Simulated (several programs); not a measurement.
## What each method gives for SbSBr (Janus 1T monolayer)

A free-standing Janus 1T monolayer of SbSBr, relaxed with r2SCAN in the unnamed code, was computed with several methods. In-plane lattice: a = 3.962 Å, b = 3.962 Å, γ = 120.0°; thickness between the outer nuclei 3.31 Å. Sb has 3 S at 2.67 Å and 3 Br at 2.99 Å; S has 3 Sb at 2.67 Å; Br has 3 Sb at 2.99 Å. Spin-unpolarised throughout. Whether this structure exists isn't addressed.

```yaml
crystal:
  lattice:
    - [3.96248, 0.00000, 0.00000]
    - [-1.98124, 3.43161, 0.00000]
    - [0.00000, 0.00000, 29.85092]
  atoms:
    - { symbol: Sb, position: [0.00000, 0.00000, 0.30769] }
    - { symbol: S, position: [0.33333, 0.66667, 0.35376] }
    - { symbol: Br, position: [0.66667, 0.33333, 0.24304] }
```
Two periodic directions, a and b.

Gaps and times are for a single point on this cell. Times are rough, from shared hosts (Arm Neoverse V1; Arm Neoverse V2; Intel Xeon 6975P-C), and each method has its own mesh and cell size. PM6 (MOPAC), PM7 (MOPAC), GFN1-xTB (tblite), GFN2-xTB (tblite) treat a cluster of cells at its zone centre, which samples few k points: where these miss a band edge, the gap comes out too large for that reason alone. Gaps from k meshes are read at a limited set of points (mesh, symmetry points, PBE's band edges), so each method's own least gap may be somewhat smaller. xTB and the PM methods were fitted mostly to molecules, and can miss a solid's gap by electronvolts. Minimal bases can be far off for gaps. Times of the plane-wave rungs are withheld (a dash), since they come from other jobs, hosts and meshes; the meshes of hybrids and Hartree-Fock don't converge their gaps to the digits shown. GLLB-SC's gap includes the derivative discontinuity. d marks a direct gap, i an indirect one (no mark: not told apart), a dash a value that wasn't computed or didn't pass its checks.

```csv
method,kind,gap (eV),atoms computed,processor time
GFN1-xTB (tblite),tight binding,2.84,cluster,–
GFN2-xTB (tblite),tight binding,1.57,cluster,–
PM7 (MOPAC),semi-empirical,5.36,cluster,–
PM6 (MOPAC),semi-empirical,4.30,cluster,–
"light PBE (260 eV, its own mesh)",light plane-wave,1.40 i,3,5.4 s
PBE/single zeta (GPAW),small basis,1.26 i,3,–
PBE,semilocal,1.37 i,3,–
LDA,semilocal,1.25 i,3,–
r2SCAN,semilocal,1.62 i,3,–
GLLB-SC (GPAW),model potential,2.46,3,–
PBE+SOC,semilocal,1.24 i,3,–
HSE06,hybrid,1.97 i,3,–
PBE0,hybrid,2.62 i,3,–
Hartree-Fock,exact exchange,6.99 i,3,–
LC-ωPBE,hybrid,6.20 i,3,–
HSE06+SOC,hybrid,1.82 i,3,–
```

Against HSE06 (1.97 eV) the nearest gap at the points sampled is that of HSE06+SOC (-0.15 eV) and the farthest that of Hartree-Fock (+5.02 eV). HSE06 is only a yardstick of convenience, and nearness to it can be luck.

Only the rows marked +SOC include spin-orbit coupling.
